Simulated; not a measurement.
# Ionisation of Pa³⁺: one atom, several choices of relativity

One table from this session's results is given with a row withheld; the runs are named, their logs left out.

Method: Kohn-Sham, PBE, spin-unpolarised, spherical densities. Code: a radial shooting solver on a logarithmic mesh, Libxc functionals.

### The atom as given

| Item | Value |
| --- | --- |
| element | protactinium (Z = 91) |
| charge | +3 |
| electrons | 88 |
| configuration | [Rn] 5f2 |
| ion | Pa⁴⁺, [Rn] 5f1 |
| choices | non-relativistic; scalar-relativistic; Dirac, 2j+1 shares; Dirac, low j first; scalar-relativistic, finite nucleus; Dirac, 2j+1 shares, finite nucleus; Dirac, c × 10; Dirac, c × 3; Dirac, c × 5 |

Set-up of the first run:

Input:

```text
Z 91
configuration [Rn] 5f2 7s0 6d0
relativity non-relativistic
functional pbe,pbe
spin unpolarised
nucleus point
```

Among the steps run: non-relativistic: Pa³⁺.

One of the session's tables, all rows but one given; the rest of the session is left out.

It belongs to the step «non-relativistic: Pa³⁺». From the orbitals of this run (lengths in bohr):

```
level     <r>  outermost maximum (interpolated)  90 % within  nodes
   5s  0.7709                             0.730         1.09      4
   5p       ?                                 ?            ?      ?
   5d  0.9011                             0.815         1.31      2
   6s   1.703                              1.57         2.41      5
   6p   1.893                              1.72         2.70      4
   5f   1.337                              1.03         2.11      1
   6d   2.514                              2.18         3.67      3
   7s   3.673                              3.48         5.13      6
```

Estimate the missing values for 5p.

**Answer.** <r>: 0.8054; outermost maximum (interpolated): 0.754; 90 % within: 1.14; nodes: 3. In the column «<r>» it lies between 5s (0.7709) and 5d (0.9011).

To keep in mind: Spin polarisation and multiplet splitting of open shells are left out at every level.

Time and hardware: 18 timed runs behind this took 0.13 to 0.22 s of wall time each (median 0.19 s), on one thread (processor not recorded).
